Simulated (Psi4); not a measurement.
# GeSiNH7 (SMILES [SiH3][NH][GeH3]): B2PLYP/def2-SVP (density fitting for correlation)

Aim: the vertical singlet–triplet gap of GeSiNH7 at B2PLYP/def2-SVP (density fitting for correlation), from 2 runs. 

The calculation is run with Psi4 1.11.

2 further runs of the same task are left out: 2 set aside as unsound or not needed.

**1. The structure to begin with**

GeSiNH7: 10 atoms, total charge 0, spin state singlet. As SMILES, `[SiH3][NH][GeH3]`. The shape is that of a PBE0-D4/def2-TZVP optimisation.

Bond lengths: Si1–N2 1.718 Å, N2–Ge3 1.839 Å, Si1–H4 1.486 Å, Si1–H5 1.489 Å, Si1–H6 1.492 Å, N2–H7 1.009 Å, Ge3–H8 1.534 Å, Ge3–H9 1.543 Å, Ge3–H10 1.538 Å. Some angles: Si1–N2–Ge3 127.5°, Si1–N2–H7 117.0°, Ge3–N2–H7 114.2°, N2–Si1–H4 107.3°, N2–Si1–H5 110.3°, N2–Si1–H6 114.2°, N2–Ge3–H8 106.7°, N2–Ge3–H9 111.7°, N2–Ge3–H10 108.4°, H4–Si1–H5 110.0°.

**2. A single-point energy at B2PLYP/def2-SVP (density fitting for correlation)**

geh7nsi.xyz

```xyz
10
GeH7NSi
Si    -1.146800     0.522200    -0.945600
N      0.461400     0.319100    -0.375700
Ge     1.020100    -0.675800     1.066200
H     -1.923700    -0.668500    -0.512900
H     -1.160200     0.627200    -2.430500
H     -1.835500     1.735800    -0.416100
H      1.159100     0.952900    -0.736500
H     -0.018900    -1.787400     1.262400
H      1.119900     0.180400     2.345600
H      2.407800    -1.257200     0.745900
```

job.py

```python
import psi4

psi4.set_memory(1600000000)
psi4.set_num_threads(1)
psi4.set_output_file('psi4.out', False)

with open('geh7nsi.xyz') as f:
    atoms = ''.join(f.readlines()[2:])
geom = psi4.geometry('0 1\n' + atoms + 'symmetry c1')

options = {'puream': True, 'e_convergence': 1e-09, 'd_convergence': 1e-08, 'scf_type': 'pk', 'dft_radial_points': 99, 'dft_spherical_points': 590, 'num_frozen_docc': 15}
psi4.set_options(options)

energy_value = psi4.energy("b2plyp/def2-SVP", molecule=geom)
print('E =', round(energy_value, 9))
for k, v in sorted(psi4.core.scalar_variables().items()):
    print(f'{k:45s} {v:18.10f}')
```

Run with:

```sh
$ python job.py
```

psi4.out:

```text
[...]
  Running in c1 symmetry.
[...]
  Nuclear repulsion =  261.251374790645684
[...]
  Multiplicity = 1
[...]
  Nalpha       = 30
  Nbeta        = 30
[...]
    Number of basis functions: 99
[...]
   @RKS iter   1: -2423.02974383883702   -2.53650e+00   2.31953e-02 DIIS/ADIIS
[...]
   @RKS iter  11: -2424.33060137531493   -1.27329e-11   4.96369e-09 DIIS
[...]
    Orbital Energies [Eh]
    ---------------------
    Doubly Occupied:
       1A   -401.429637     2A    -67.226696     3A    -50.753109
       4A    -45.106526     5A    -45.106344     6A    -45.106147
       7A    -14.819114     8A     -6.625463     9A     -5.636726
      10A     -4.718493    11A     -4.717442    12A     -4.716845
      13A     -3.894642    14A     -3.894068    15A     -3.893573
      16A     -1.398318    17A     -1.395848    18A     -1.395531
      19A     -1.392604    20A     -1.392218    21A     -0.941907
      22A     -0.637424    23A     -0.609438    24A     -0.503551
      25A     -0.432798    26A     -0.426606    27A     -0.400038
      28A     -0.392816    29A     -0.385645    30A     -0.308107
[...]
  @RKS Final Energy: -2424.33060137531493
   => Energetics <=
    Nuclear Repulsion Energy =            261.2513747906456842
    One-Electron Energy =               -3894.9209678238185006
    Two-Electron Energy =                1261.4983428154532703
    DFT Exchange-Correlation Energy =     -52.1593511575953031
    Empirical Dispersion Energy =           0.0000000000000000
    VV10 Nonlocal Energy =                  0.0000000000000000
    Total Energy =                      -2424.3306013753149273
[...]
 Multipole Moments:
 ------------------------------------------------------------------------------------
     Multipole            Electronic (a.u.)      Nuclear  (a.u.)        Total (a.u.)
 ------------------------------------------------------------------------------------
 L = 1.  Multiply by 2.5417464519 to convert [e a0] to [Debye]
 Dipole X            :          9.0875676           -8.6995918            0.3879758
 Dipole Y            :         -5.3363366            5.4359043            0.0995677
 Dipole Z            :          8.7631868           -8.6967100            0.0664768
 Magnitude           :                                                    0.4060272
[...]
```

On the terminal:

```text
E = -2424.499053283
B2PLYP DOUBLE-HYBRID CORRECTION ENERGY             -0.1684519076
B2PLYP TOTAL ENERGY                             -2424.4990532830
CURRENT ENERGY                                  -2424.4990532830
CURRENT REFERENCE ENERGY                        -2424.3306013753
DD SOLVATION ENERGY                                 0.0000000000
DFT FUNCTIONAL TOTAL ENERGY                     -2424.3306013753
DFT TOTAL ENERGY                                -2424.4990532830
DFT VV10 ENERGY                                     0.0000000000
DFT XC ENERGY                                     -52.1593511576
DOUBLE-HYBRID CORRECTION ENERGY                    -0.1684519076
GRID ELECTRONS ALPHA                               30.0000004637
GRID ELECTRONS BETA                                30.0000004637
GRID ELECTRONS TOTAL                               60.0000009274
NUCLEAR REPULSION ENERGY                          261.2513747906
ONE-ELECTRON ENERGY                             -3894.9209678238
PCM POLARIZATION ENERGY                             0.0000000000
PE ENERGY                                           0.0000000000
SCF ITERATION ENERGY                            -2424.3306013753
SCF ITERATIONS                                     11.0000000000
SCF TOTAL ENERGY                                -2424.3306013753
TWO-ELECTRON ENERGY                              1261.4983428155
XC GRID RADIAL POINTS                              99.0000000000
XC GRID SPHERICAL POINTS                          590.0000000000
XC GRID TOTAL POINTS                           552060.0000000000
```

Run time: 25 s. Hardware: 1 thread of Intel Xeon Platinum 8488C (Sapphire Rapids), shared host; peak memory 0.84 GiB.

**3. The triplet, same level**

input.dat

```
memory 1600 mb

molecule m {
  0 3
  Si    -1.146800     0.522200    -0.945600
  N      0.461400     0.319100    -0.375700
  Ge     1.020100    -0.675800     1.066200
  H     -1.923700    -0.668500    -0.512900
  H     -1.160200     0.627200    -2.430500
  H     -1.835500     1.735800    -0.416100
  H      1.159100     0.952900    -0.736500
  H     -0.018900    -1.787400     1.262400
  H      1.119900     0.180400     2.345600
  H      2.407800    -1.257200     0.745900
  symmetry c1
  no_reorient
  no_com
}

set basis def2-SVP
set reference uks
set puream true
set e_convergence 1e-09
set d_convergence 1e-08
set scf_type pk
set dft_radial_points 99
set dft_spherical_points 590
set num_frozen_docc 15
set maxiter 100

energy('b2plyp')
```

Run with:

```sh
$ psi4 -i input.dat -o output.dat -n 1
```

output.dat:

```text
[...]
  Running in c1 symmetry.
[...]
  Nuclear repulsion =  261.251374790645684
[...]
  Multiplicity = 3
[...]
  Nalpha       = 31
  Nbeta        = 29
[...]
    Number of basis functions: 99
[...]
   @UKS iter   1: -2422.59526100957873   -2.10201e+00   2.38656e-02 ADIIS/DIIS
[...]
   @UKS iter  17: -2424.11737692201586   -1.81899e-12   5.06744e-09 DIIS
[...]
   @S^2 Observed:                2.007645187E+00
[...]
    Orbital Energies [Eh]
    ---------------------
    Alpha Occupied:
       1A   -401.433146     2A    -67.244066     3A    -50.757585
       4A    -45.111434     5A    -45.110568     6A    -45.110256
       7A    -14.939730     8A     -6.630037     9A     -5.657299
      10A     -4.724567    11A     -4.721251    12A     -4.720657
      13A     -3.916527    14A     -3.913707    15A     -3.913530
      16A     -1.406104    17A     -1.400788    18A     -1.399390
      19A     -1.396331    20A     -1.396242    21A     -1.071589
      22A     -0.677597    23A     -0.668395    24A     -0.560588
      25A     -0.529403    26A     -0.496428    27A     -0.414143
      28A     -0.412022    29A     -0.395879    30A     -0.390348
      31A     -0.081342
[...]
  @UKS Final Energy: -2424.11737692201586
   => Energetics <=
    Nuclear Repulsion Energy =            261.2513747906456842
    One-Electron Energy =               -3893.4696947731081309
    Two-Electron Energy =                1260.2223417016848543
    DFT Exchange-Correlation Energy =     -52.1213986412380947
    Empirical Dispersion Energy =           0.0000000000000000
    VV10 Nonlocal Energy =                  0.0000000000000000
    Total Energy =                      -2424.1173769220158647
[...]
 Multipole Moments:
 ------------------------------------------------------------------------------------
     Multipole            Electronic (a.u.)      Nuclear  (a.u.)        Total (a.u.)
 ------------------------------------------------------------------------------------
 L = 1.  Multiply by 2.5417464519 to convert [e a0] to [Debye]
 Dipole X            :        -36.8961237           36.9749483            0.0788246
 Dipole Y            :         23.3977976          -23.2396629            0.1581347
 Dipole Z            :        -35.1798984           34.9750511           -0.2048473
 Magnitude           :                                                    0.2705223
[...]
```

It took 43 s on 1 thread of Intel Xeon Platinum 8488C (Sapphire Rapids), shared host; peak memory 0.84 GiB.

**4. What came out**

At B2PLYP/def2-SVP (density fitting for correlation), 15 core orbitals frozen:

| quantity | value |
| --- | --- |
| singlet: total energy | -2424.49905 Eh |
| singlet: HOMO energy (SCF part's orbitals) | -8.38 eV |
| singlet: LUMO energy (SCF part's orbitals) | 1.62 eV |
| singlet: HOMO–LUMO gap (SCF part's orbitals) | 10.00 eV |
| triplet: total energy | -2424.28297 Eh |
| triplet: HOMO energy (SCF part's orbitals) (highest over α and β) | -2.21 eV |
| triplet: ⟨S²⟩ | 2.008 |
| vertical energy of the triplet above the singlet | 5.880 eV |

In words: At this shape the triplet lies 5.88 eV (136 kcal/mol) above the singlet.
